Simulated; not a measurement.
# SiGeHF (singlet): trial inputs and their diagnosis at distance Ge2–Si3 = 4.221 Å

2 inputs are run for SiGeHF (singlet) as typed; the log has to tell whether the result can be used and what must change.

The runs use an electronic-structure code, Gaussian basis; the settings change from run to run.

50 further runs of the same task are left out: 2 for a mislabelled method, 1 for a known fault of the program, 44 that didn't finish, 3 set aside as unsound or not needed.

### 1 What is computed

The geometry derives from a PBE0/def2-TZVP stationary point (not a proven minimum). One bond is set to the value named and the two fragments are kept rigid. No spin-orbit coupling is included. 

4 atoms, charge 0, spin multiplicity 1.

Atoms are counted from 1 here; the program's logs count them from 0.

Bond lengths: F1–Si3 1.604 Å, Si3–H4 1.490 Å. Angles: F1–Si3–H4 107.5°.

### 2 Input 1

Contents of in.yaml:

```yaml
crystal:
  periodic: [false, false, false]
  atoms:
    - {symbol: F, position_ang: [0.000000, -0.307116, -3.507093]}
    - {symbol: Ge, position_ang: [0.000000, -0.227815, 1.836735]}
    - {symbol: Si, position_ang: [0.000000, 0.721610, -2.276102]}
    - {symbol: H, position_ang: [0.000000, 2.099713, -2.843233]}
basis:
  gaussian: {orbitals: cc-pVDZ, point_charges: [{charge: -0.50, position_ang: [3.397, 0.905, 0.862]}]}
correlation: {active_space: {window: {electrons: 2, orbitals: 2}}}
magnetization: {spin_polarized: true, initial_magnetization: 0}
```

Run with:

```bash
dft run in.yaml --threads 1 --pin off --events-out ev --progress --plain --max-ram 2393MiB
```

Output:

```text
Error: invalid value for `correlation.active_space`: it starts from restricted Hartree–Fock orbitals; set hamiltonian.xc: hf without magnetization.spin_polarized
```

Wall time 0.03 s (1 thread of Arm Neoverse V1, shared host).

What is wrong: The run was refused. An active space is asked on unrestricted orbitals. Cure: drop spin_polarized: true.

### 3 Input 2

Contents of in.yaml:

```yaml
crystal:
  periodic: [false, false, false]
  atoms:
    - {symbol: F, position_ang: [0.000000, -0.307116, -3.507093]}
    - {symbol: Ge, position_ang: [0.000000, -0.227815, 1.836735]}
    - {symbol: Si, position_ang: [0.000000, 0.721610, -2.276102]}
    - {symbol: H, position_ang: [0.000000, 2.099713, -2.843233]}
basis:
  gaussian: {orbitals: "6-31G*", point_charges: [{charge: -0.50, position_ang: [3.364, 0.192, -0.969]}]}
correlation: {method: fic_mrcisd_q, electrons: outside_noble_gas, active_space: {window: {electrons: 2, orbitals: 2}}}
accuracy: high
magnetization: {spin_polarized: true, initial_magnetization: 0}
```

Same command.

Output:

```text
Error: invalid value for `correlation.active_space`: it starts from restricted Hartree–Fock orbitals; set hamiltonian.xc: hf without magnetization.spin_polarized
```

It took 0.03 s on 1 thread of Arm Neoverse V1, shared host.

Diagnosis: The run was refused. An active space is asked on unrestricted orbitals. Cure: drop spin_polarized: true.

### 4 Summary

| input | level | ended | cause | time |
| --- | --- | --- | --- | --- |
| 1 | CASSCF(2,2)/cc-pVDZ | refused | an active space is asked on unrestricted orbitals | 0.03 s |
| 2 | MRCISD+Q(2,2)/6-31G* | refused | an active space is asked on unrestricted orbitals | 0.03 s |

2 refused.
